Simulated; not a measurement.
# SiAs (sextet): inputs that go wrong

2 inputs are run for SiAs (sextet) as typed; the log has to tell whether the result can be used and what must change.

Computed with an electronic-structure code, Gaussian basis. Level: the settings change from run to run.

19 further runs of the same task are left out: 6 that didn't finish, 13 set aside as unsound or not needed. Runs told in other sessions of the task aren't counted.

## (1) The geometry

The geometry is a PBE0/def2-TZVP stationary point (not a proven minimum) of the parent state, kept for this charge and spin. No spin-orbit coupling is included. The filled d shell of As may be among the frozen orbitals whatever the setting's name suggests.

2 atoms, charge 0, spin multiplicity 6.

Atoms are counted from 1 here; the program's logs count them from 0.

Bond lengths: Si1–As2 2.454 Å.

Coordinates:

```
Si    0.00000    0.00000    0.00000
As    0.00000    0.00000    2.45360
```

## (2) Input 1

Contents of in.yaml:

```yaml
crystal:
  periodic: [false, false, false]
  atoms:
    - {symbol: Si, position_ang: [0.000000, 0.000000, 0.000000]}
    - {symbol: As, position_ang: [0.000000, 0.000000, 2.453600]}
basis:
  gaussian: {orbitals: cc-pVDZ, point_charges: [{charge: -0.50, position_ang: [2.949, -0.432, 0.746]}]}
magnetization: {spin_polarized: false, initial_magnetization: 5}
correlation: {method: sc_nevpt2, electrons: outside_noble_gas, active_space: {window: {electrons: 7, orbitals: 7}, places: [1, 2]}}
```

Command:

```console
$ dft run in.yaml --threads 1 --pin off --events-out ev --progress --plain --max-ram 2393MiB
```

Log:

```text
Error: invalid value for `correlation.active_space`: name one of window, places and ras
```

It took 0.03 s on 1 thread of Arm Neoverse V1, shared host.

What is wrong: The run was refused. The active space is defined twice. Cure: keep one definition.

## (3) Input 2

Contents of in.yaml:

```yaml
crystal:
  periodic: [false, false, false]
  atoms:
    - {symbol: Si, position_ang: [0.000000, 0.000000, 0.000000]}
    - {symbol: As, position_ang: [0.000000, 0.000000, 2.453600]}
basis:
  gaussian: {orbitals: "6-31G*"}
correlation: {method: fic_mrcisd_q, electrons: outside_noble_gas, active_space: {window: {electrons: 7, orbitals: 7}}}
magnetization: {spin_polarized: true, initial_magnetization: 5}
```

Launched as before.

Log:

```text
Error: invalid value for `correlation.active_space`: it starts from restricted Hartree–Fock orbitals; set hamiltonian.xc: hf without magnetization.spin_polarized
```

Wall time 0.03 s (1 thread of Arm Neoverse V1, shared host).

**Diagnosis.** The run was refused. An active space is asked on unrestricted orbitals. Fix: drop spin_polarized: true.

## (4) Summary

```csv
input,level,ended,cause,time
1,"NEVPT2(7,7)/cc-pVDZ",refused,the active space is defined twice,0.03 s
2,"MRCISD+Q(7,7)/6-31G*",refused,an active space is asked on unrestricted orbitals,0.03 s
```

2 refused.
